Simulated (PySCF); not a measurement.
# FeI3: ligand-field states, spin distribution, part 2 of 2

PySCF 2.14.0. Atoms count from 0. Earlier steps stand in the parts before.

## (7) Spin distribution: unrestricted DFT, spin states

Job settings and geometry (Å):

```
{"job": {"kind": "spin", "xc": "PBE0"}, "charge": 0, "metal": "Fe", "open_shell": "d5"}
Fe     0.000000     0.000000     0.000000
I      2.469179     0.000012    -0.000000
I     -1.234600     2.138366    -0.000000
I     -1.234579    -2.138378     0.000000
```

With the program's defaults for keys left out, this is: unrestricted DFT energies of the spin multiplicities at one geometry, beside CASSCF and NEVPT2 of the metal shell.

The program printed:

```text
multiplicity 6
final grid: 55392 points
cycle   1  E = -22612.9763523090  dE =  4.294e-01  |g| = 1.298e+00  |ddm| = 1.121e+00
cycle   2  E = -22602.2296720802  dE =  1.075e+01  |g| = 4.643e+00  |ddm| = 6.473e+00
cycle   3  E = -22613.4190434571  dE = -1.119e+01  |g| = 3.126e-01  |ddm| = 6.299e+00
cycle   4  E = -22613.4472913515  dE = -2.825e-02  |g| = 2.074e-01  |ddm| = 3.931e-01
cycle   5  E = -22613.4435747471  dE =  3.717e-03  |g| = 2.095e-01  |ddm| = 1.324e-01
cycle   6  E = -22613.4552036651  dE = -1.163e-02  |g| = 1.032e-01  |ddm| = 7.855e-02
cycle   7  E = -22613.4585010135  dE = -3.297e-03  |g| = 9.687e-03  |ddm| = 7.022e-02
cycle   8  E = -22613.4585329970  dE = -3.198e-05  |g| = 1.409e-03  |ddm| = 1.071e-02
cycle   9  E = -22613.4585401033  dE = -7.106e-06  |g| = 1.609e-03  |ddm| = 7.284e-03
cycle  10  E = -22613.4585439680  dE = -3.865e-06  |g| = 9.844e-04  |ddm| = 5.596e-03
cycle  11  E = -22613.4585451245  dE = -1.156e-06  |g| = 2.972e-04  |ddm| = 3.666e-03
cycle  12  E = -22613.4585451862  dE = -6.170e-08  |g| = 7.450e-05  |ddm| = 7.700e-04
converged SCF energy = -22613.4585451862
multiplicity 4
final grid: 55392 points
cycle   1  E = -22613.0795449151  dE =  2.397e-01  |g| = 1.063e+00  |ddm| = 1.103e+00
cycle   2  E = -22602.5760276938  dE =  1.050e+01  |g| = 4.501e+00  |ddm| = 8.321e+00
cycle   3  E = -22613.4167942716  dE = -1.084e+01  |g| = 9.623e-02  |ddm| = 8.218e+00
cycle   4  E = -22613.4236481194  dE = -6.854e-03  |g| = 6.085e-02  |ddm| = 2.800e-01
cycle   5  E = -22613.4253301239  dE = -1.682e-03  |g| = 7.076e-02  |ddm| = 1.409e-01
cycle   6  E = -22613.4282860114  dE = -2.956e-03  |g| = 2.311e-02  |ddm| = 6.744e-02
cycle   7  E = -22613.4298063376  dE = -1.520e-03  |g| = 1.830e-02  |ddm| = 9.968e-02
cycle   8  E = -22613.4304144509  dE = -6.081e-04  |g| = 1.220e-02  |ddm| = 7.049e-02
cycle   9  E = -22613.4306227147  dE = -2.083e-04  |g| = 6.355e-03  |ddm| = 4.324e-02
cycle  10  E = -22613.4306802433  dE = -5.753e-05  |g| = 1.918e-03  |ddm| = 2.577e-02
cycle  11  E = -22613.4306832809  dE = -3.038e-06  |g| = 7.149e-04  |ddm| = 5.055e-03
cycle  12  E = -22613.4306838282  dE = -5.474e-07  |g| = 2.578e-04  |ddm| = 1.846e-03
converged SCF energy = -22613.4306838282
```

Run time: 32 s. Hardware: 1 thread of Arm Neoverse V2, shared host; peak memory 0.58 GiB.

Warnings kept with the result: spin contamination in a lower multiplicity.

## (8) Ligand-field states: state-averaged CASSCF (basis x2c-TZVPall)

Job settings and geometry (Å):

```
{"job": {"kind": "lf", "basis": "x2c-TZVPall", "nevpt": true}, "charge": 0, "metal": "Fe", "open_shell": "d5"}
Fe     0.000000     0.000000     0.000000
I      2.469179     0.000012    -0.000000
I     -1.234600     2.138366    -0.000000
I     -1.234579    -2.138378     0.000000
```

With the program's defaults for keys left out, this is: state-averaged CASSCF of the metal d shell, SC-NEVPT2 on the averaged canonical orbitals, state-interaction spin-orbit coupling.

The program printed:

```text
basis functions 228, electrons 185, active (5e, 5o)
stage 1: DIIS on the effective Fock matrix, level shift 0.30
cycle   1  E = -22600.8030389460  dE = -2.260e+04  max|g| = 3.253e+00
cycle   2  E = -22603.5521179212  dE = -2.749e+00  max|g| = 3.191e+00
cycle   3  E = -22603.2229819247  dE =  3.291e-01  max|g| = 2.846e+00
cycle   4  E = -22608.7529155477  dE = -5.530e+00  max|g| = 9.500e-01
cycle   5  E = -22608.7337447493  dE =  1.917e-02  max|g| = 8.355e-01
cycle   6  E = -22608.7360141234  dE = -2.269e-03  max|g| = 7.348e-01
cycle   7  E = -22609.2413691312  dE = -5.054e-01  max|g| = 4.202e-01
cycle   8  E = -22609.3540418783  dE = -1.127e-01  max|g| = 3.444e-01
cycle   9  E = -22609.4576120280  dE = -1.036e-01  max|g| = 1.857e-01
cycle  10  E = -22609.5046922370  dE = -4.708e-02  max|g| = 1.014e-01
cycle  11  E = -22609.5515014699  dE = -4.681e-02  max|g| = 1.348e-01
cycle  12  E = -22609.6020545365  dE = -5.055e-02  max|g| = 1.155e-01
cycle  13  E = -22609.6510569012  dE = -4.900e-02  max|g| = 1.028e-01
cycle  14  E = -22609.6872117710  dE = -3.615e-02  max|g| = 1.704e-01
cycle  15  E = -22609.6904243472  dE = -3.213e-03  max|g| = 2.483e-01
stage 2: quasi-Newton rotations from the point of smallest gradient
cycle  17  E = -22609.5399548220  dE = -3.526e-02  max|g| = 2.637e-01
cycle  18  E = -22609.6041847486  dE = -6.423e-02  max|g| = 2.383e-01
cycle  21  E = -22609.6518262226  dE = -4.764e-02  max|g| = 1.340e-01
cycle  22  E = -22609.7364807354  dE = -8.465e-02  max|g| = 1.056e-01
cycle  23  E = -22609.8024381278  dE = -6.596e-02  max|g| = 8.010e-02
cycle  25  E = -22609.8237779317  dE = -2.134e-02  max|g| = 5.495e-02
cycle  26  E = -22609.8329203661  dE = -9.142e-03  max|g| = 7.897e-02
cycle  29  E = -22609.8394375246  dE = -6.517e-03  max|g| = 5.584e-02
cycle  30  E = -22609.8415837651  dE = -2.146e-03  max|g| = 8.310e-03
cycle  31  E = -22609.8416892951  dE = -1.055e-04  max|g| = 3.162e-03
cycle  32  E = -22609.8417212698  dE = -3.197e-05  max|g| = 1.631e-03
cycle  33  E = -22609.8417268538  dE = -5.584e-06  max|g| = 1.097e-03
cycle  34  E = -22609.8417280198  dE = -1.166e-06  max|g| = 3.598e-04
cycle  35  E = -22609.8417281666  dE = -1.468e-07  max|g| = 7.077e-05
cycle  36  E = -22609.8417281804  dE = -1.371e-08  max|g| = 2.567e-05
cycle  37  E = -22609.8417281825  dE = -2.099e-09  max|g| = 1.023e-05
cycle  38  E = -22609.8417281827  dE = -2.510e-10  max|g| = 3.666e-06
converged average energy = -22609.8417281827

 mult deg   label        CASSCF/cm-1   NEVPT2/cm-1
   6   1   6A1'                0.0           0.0
   4   2   4E'             27199.3       18785.2
   4   1   4A2''           26233.7       19101.6
   4   1   4A1''           26626.0       19414.2
   4   2   4E''            27764.3       20227.1
   4   2   4E'             27932.7       24441.1
   4   2   4E''            30923.6       25387.4
   4   1   4A2'            32556.5       27471.2
   4   1   4A1'            29947.4       27503.1
   4   2   4E'             34819.8       28551.0
   4   1   4A1'            35753.1       30676.0
   2   1   2A1''           43838.6       32798.8
   2   1   2A2''           43965.2       32948.8
   2   1   2A1'            40214.8       33386.9
   2   2   2E''            45075.6       33788.3
   2   2   2E''            40256.8       34129.8
   2   1   2A2''           40285.8       34467.4
   2   1   2A1''           40248.7       34738.3
   2   2   2E'             40209.4       34816.2
   2   1   2A2'            45830.3       34912.2
   2   2   2E'             40734.8       34912.9
   2   2   2E'             44870.5       35226.8
   2   2   2E'             45689.3       35410.9
   2   1   2A1'            46225.0       36489.8
   2   2   2E''            46984.0       36774.8
   2   2   2E'             47210.9       37542.3
   2   2   2E''            41618.0       37620.3
   4   2   4E''            40484.6       37901.4
   2   1   2A1'            49519.9       38745.7
   2   1   2A1''           47601.4       38843.8
   2   1   2A2''           47686.8       38857.2
   2   1   2A1'            42120.4       39016.9
   2   1   2A2'            42117.4       39020.3
   2   2   2E''            48503.1       41910.8
   4   1   4A2'            50256.3       42791.9
   2   1   2A2'            49213.6       42822.4
   2   2   2E''            52253.2       44687.2
   2   2   2E'             50395.5       44837.7
   2   1   2A1'            58264.2       45793.1
   4   1   4A2''           52036.9       47240.2
   4   1   4A1''           52262.6       47366.3
   4   2   4E''            52797.1       47848.3
   2   2   2E''            52861.3       48044.4
   2   2   2E'             55047.3       48439.2
   2   2   2E'             59462.0       53036.6
   2   1   2A2''           57239.9       53038.7
   2   1   2A1''           57637.8       53101.2
   2   2   2E'             58255.2       53821.2
   4   2   4E'             55444.4       54069.9
   2   2   2E''            60451.4       54451.7
   2   1   2A2'            61938.0       56802.3
   2   1   2A1''           61923.6       58579.6
   2   1   2A2''           61797.3       58623.2
   2   2   2E''            77098.8       62344.9
   2   2   2E'             72998.9       62388.6
   2   1   2A1'            76913.2       62718.2
   2   2   2E''            72862.7       64709.3
   2   2   2E'             78449.3       68089.0
   2   2   2E''            88855.2       68228.6
   2   1   2A2''           79047.3       68429.8

spin-orbit levels / cm-1
      0.00  x2  6A1' 1.00
      7.50  x2  6A1' 1.00
     11.25  x2  6A1' 1.00
  18717.25  x2  4E' 0.87 4A2'' 0.13
  18755.89  x2  4E' 0.92 4A2'' 0.06
  18763.54  x2  4E' 0.97
  18788.29  x2  4E' 0.99
  19049.49  x2  4A2'' 0.78 4A1'' 0.18 4E' 0.05
  19155.65  x2  4A2'' 0.84 4E' 0.12 4A1'' 0.03
  19444.65  x2  4A1'' 0.94 4A2'' 0.03
  19490.71  x2  4A1'' 0.82 4A2'' 0.16
  20132.50  x2  4E'' 1.00
  20218.99  x2  4E'' 0.99
  20283.65  x2  4E'' 0.99
  20328.25  x2  4E'' 0.99
  24418.56  x2  4E' 1.00
  24443.38  x2  4E' 1.00
  24446.44  x2  4E' 1.00
  24452.60  x2  4E' 1.00
  25232.68  x2  4E'' 1.00
  25327.11  x2  4E'' 0.99
  25424.43  x2  4E'' 0.99
  25527.45  x2  4E'' 0.99
  27345.33  x2  4A2' 0.57 4A1' 0.42
  27454.95  x2  4A2' 0.66 4A1' 0.34
  27545.31  x2  4A1' 0.66 4A2' 0.33
  27603.86  x2  4A1' 0.57 4A2' 0.42
  28545.38  x2  4E' 1.00
  28575.49  x2  4E' 0.99
  28586.17  x2  4E' 0.99
```

Wall time 61 s (1 thread of Arm Neoverse V2, shared host); peak memory 0.85 GiB.

Key values:

| quantity | value |
| --- | --- |
| spin-orbit constant ζ | 259 cm⁻¹ |

Powder susceptibility:

| T (K) | χT (cm³ K/mol) | μ(eff) |
| --- | --- | --- |
| 2 | 3.589 | 5.36 |
| 20 | 4.356 | 5.90 |
| 100 | 4.384 | 5.92 |
| 300 | 4.385 | 5.92 |

## (9) Ligand-field states: state-averaged CASSCF (avg hs)

Job settings and geometry (Å):

```
{"job": {"kind": "lf", "basis": {"metal": "x2c-TZVPall", "ligand": "x2c-SVPall"}, "nevpt": true, "avg": "hs"}, "charge": 0, "metal": "Fe", "open_shell": "d5"}
Fe     0.000000     0.000000     0.000000
I      2.469179     0.000012    -0.000000
I     -1.234600     2.138366    -0.000000
I     -1.234579    -2.138378     0.000000
```

Method: state-averaged CASSCF of the metal d shell, SC-NEVPT2 on the averaged canonical orbitals, state-interaction spin-orbit coupling.

The program printed:

```text
basis functions 156, electrons 185, active (5e, 5o)
stage 1: DIIS on the effective Fock matrix, level shift 0.30
cycle   1  E = -22599.0724268499  dE = -2.260e+04  max|g| = 3.497e+00
cycle   2  E = -22603.0094567041  dE = -3.937e+00  max|g| = 2.657e+00
cycle   3  E = -22601.1373730939  dE =  1.872e+00  max|g| = 3.085e+00
cycle   4  E = -22606.0090695070  dE = -4.872e+00  max|g| = 1.373e+00
cycle   5  E = -22606.3356423058  dE = -3.266e-01  max|g| = 9.882e-01
cycle   6  E = -22606.2413952377  dE =  9.425e-02  max|g| = 9.644e-01
cycle   7  E = -22606.9831273239  dE = -7.417e-01  max|g| = 5.893e-01
cycle   8  E = -22607.1714731646  dE = -1.883e-01  max|g| = 5.305e-01
cycle   9  E = -22607.2189666872  dE = -4.749e-02  max|g| = 4.680e-01
cycle  10  E = -22607.3555446258  dE = -1.366e-01  max|g| = 2.859e-01
cycle  11  E = -22607.5104377700  dE = -1.549e-01  max|g| = 9.728e-02
...
cycle  31  E = -22607.6867447066  dE = -4.741e-04  max|g| = 7.295e-03
cycle  32  E = -22607.6871854072  dE = -4.407e-04  max|g| = 8.179e-03
cycle  33  E = -22607.6872814277  dE = -9.602e-05  max|g| = 2.800e-03
cycle  34  E = -22607.6872947106  dE = -1.328e-05  max|g| = 1.134e-03
cycle  35  E = -22607.6872971400  dE = -2.429e-06  max|g| = 8.398e-04
cycle  36  E = -22607.6872977891  dE = -6.490e-07  max|g| = 3.069e-04
cycle  37  E = -22607.6872979134  dE = -1.243e-07  max|g| = 1.502e-04
cycle  38  E = -22607.6872979524  dE = -3.900e-08  max|g| = 1.064e-04
cycle  39  E = -22607.6872979612  dE = -8.862e-09  max|g| = 5.495e-05
cycle  40  E = -22607.6872979639  dE = -2.696e-09  max|g| = 2.449e-05
cycle  41  E = -22607.6872979644  dE = -5.275e-10  max|g| = 7.968e-06
converged average energy = -22607.6872979644

 mult deg   label        CASSCF/cm-1   NEVPT2/cm-1
   2   1   2H                  0.0           0.0
   2   1   2D              76641.0       79573.2
   4   1   4G             -23499.7      155069.8
   2   1   2D              78340.6      166952.2
   2   1   2D              -3184.5      177796.9
   4   1   4G              33601.6      178812.5
   2   1   2F              54158.0      179481.1
   2   1   2D              72537.0      182921.4
   2   1   2H              45164.9      183901.7
   2   1   2G               7458.1      183982.6
   4   1   4F              25449.4      184432.1
   4   1   4F              26300.7      185028.4
   4   1   4F              27956.9      185866.2
   2   1   2F              52535.0      187261.2
   2   1   2G              45205.3      187641.4
   2   1   2H              42839.9      187999.0
   2   1   2G              44153.5      189142.1
   2   1   2F              49877.3      191044.2
   2   1   2G              44779.3      191219.9
   2   1   2H              43058.5      191397.0
   2   1   2F              49331.3      191406.9
   2   1   2F              50035.6      191550.6
   2   1   2F              52737.7      192476.1
   4   1   4F             -14323.8      193545.9
   2   1   2D              56060.6      193872.3
   2   1   2D              48381.0      194001.1
   2   1   2H              47309.4      198409.8
   2   1   2G              47354.5      199413.0
   2   1   2I              -7726.2      210423.4
   6   1   6A1'           -96899.3      221554.4
   4   1   4G             -94822.7      223133.6
   2   1   2I              -7731.2      223387.7
   2   1   2D              77421.4      229266.5
   2   1   2G              -2581.5      235365.0
   4   1   4G             -72414.0      243210.3
   4   1   4G             -72300.2      243327.6
   4   1   4F             -21591.2      243611.4
   2   1   2I             -71430.9      243959.9
   2   1   2I             -71294.2      244106.2
   4   1   4G             -71586.3      244226.5
   4   1   4G             -71532.0      244389.7
   2   1   2I             -70393.5      245176.4
   2   1   2I             -70271.8      245376.2
   4   1   4G             -68619.8      245835.2
   4   1   4D             -68458.9      245898.0
   4   1   4D             -68304.5      246184.7
   2   1   2F             -67179.5      246773.7
   2   1   2I             -67391.6      246832.9
   2   1   2F             -67042.2      247030.9
   4   1   4D             -65648.3      247366.5
   2   1   2D             -64393.9      248264.0
   4   1   4P             -62684.2      249534.9
   4   1   4D             -63432.3      249878.4
   2   1   2F             -61467.4      250603.3
   2   1   2D             -62337.4      250631.6
   4   1   4P             -60688.5      252005.7
   2   1   2F             -59528.3      253050.4
   2   1   2I             -62176.4      253268.3
   2   1   2I             -62051.1      253287.7
   2   1   2I             -61615.1      253646.4

spin-orbit levels / cm-1
      0.00  x2  2H 1.00
  79571.33  x2  2D 1.00
 155053.61  x2  4G 1.00
 155068.33  x2  4G 1.00
 166932.86  x2  2D 1.00
 177809.74  x2  2D 1.00
 178707.96  x2  4G 0.90 2F 0.10
 178801.53  x2  4G 1.00
 179542.61  x2  2F 0.89 4G 0.10
 182827.55  x2  2D 0.96
 183865.07  x2  2H 0.97
 183980.19  x2  2G 1.00
 184308.55  x2  4F 0.87 4F 0.07 4F 0.05
 184345.14  x2  4F 0.91 4F 0.07
 184969.00  x2  4F 0.87 4F 0.07
 185087.02  x2  4F 0.87 4F 0.10
 185855.17  x2  4F 0.92 4F 0.04
 185974.69  x2  4F 0.88 4F 0.06 4F 0.04
 187271.18  x2  2F 0.91 2H 0.04 4F 0.03
 187590.20  x2  2G 0.96 2G 0.03
 188026.84  x2  2H 0.93 2F 0.04
 189233.24  x2  2G 0.94
 190885.83  x2  2F 0.76 2F 0.21
 191222.34  x2  2G 0.89 2F 0.07
 191378.08  x2  2H 0.59 2F 0.26 2F 0.11
 191414.78  x2  2H 0.38 2F 0.26 2F 0.21
 191769.63  x2  2F 0.43 2F 0.37 2F 0.14
 192510.65  x2  2F 0.94
 193543.78  x2  4F 1.00
 193545.11  x2  4F 1.00
```

It took 25 s on 1 thread of Arm Neoverse V2, shared host; peak memory 0.59 GiB.

Warnings kept with the result: an active orbital is not mainly the metal shell.

An active orbital is only 9 % metal, under the run's own bar for a metal shell, so levels, ζ, ground spin and magnetism of this run may not be those of the metal's shell and are not read here.

## (10) Ligand field across the series

From the NEVPT2 states (cm⁻¹; the spread is that of the fitted one-electron ligand-field levels):

| step | setting | ground state | next state | orbital spread | Racah B | ζ | μ(eff), 300 K |
| --- | --- | --- | --- | --- | --- | --- | --- |
| 3 | as given | 6A1' | 4E' at 18683 | 11042 | 873 | 260 | 5.92 |
| 8 | basis x2c-TZVPall | 6A1' | 4E' at 18785 | 10982 | 870 | 259 | 5.92 |

## (11) What came out

This closing draws on all 2 parts.

| quantity | value |
| --- | --- |
| point group | D3h |
| rotational constants (main isotopes) | 0.44, 0.43, 0.22 GHz |
| spin-orbit constant ζ (step 3, state-averaged CASSCF) | 260 cm⁻¹ |
| ground multiplicity, μ(eff) at 300 K (step 3, 3 donors at 2.47 Å) | 6, 5.92 μB |
| ground multiplicity, μ(eff) at 300 K (step 8, 3 donors at 2.47 Å) | 6, 5.92 μB |
| runs | 1 failed, 0 ended on unsound input |

What this shows: The optimisation took 3 steps and gained 0.050 eV; among the close pairs (by a distance rule), Fe0–I2 changed most, from 2.538 to 2.469 Å. No frequency check was run at this level, so the end point may be a saddle. In step 3 ζ is 56 % of the free ion's 466 cm⁻¹: an effective value, diluted by mixing with the ligands. In step 3, χT goes from 3.59 at 2 K to 4.38 cm³ K/mol at 300 K, as higher levels fill or mix in. Step 9 is set aside: its active space failed the test for the metal's shell.
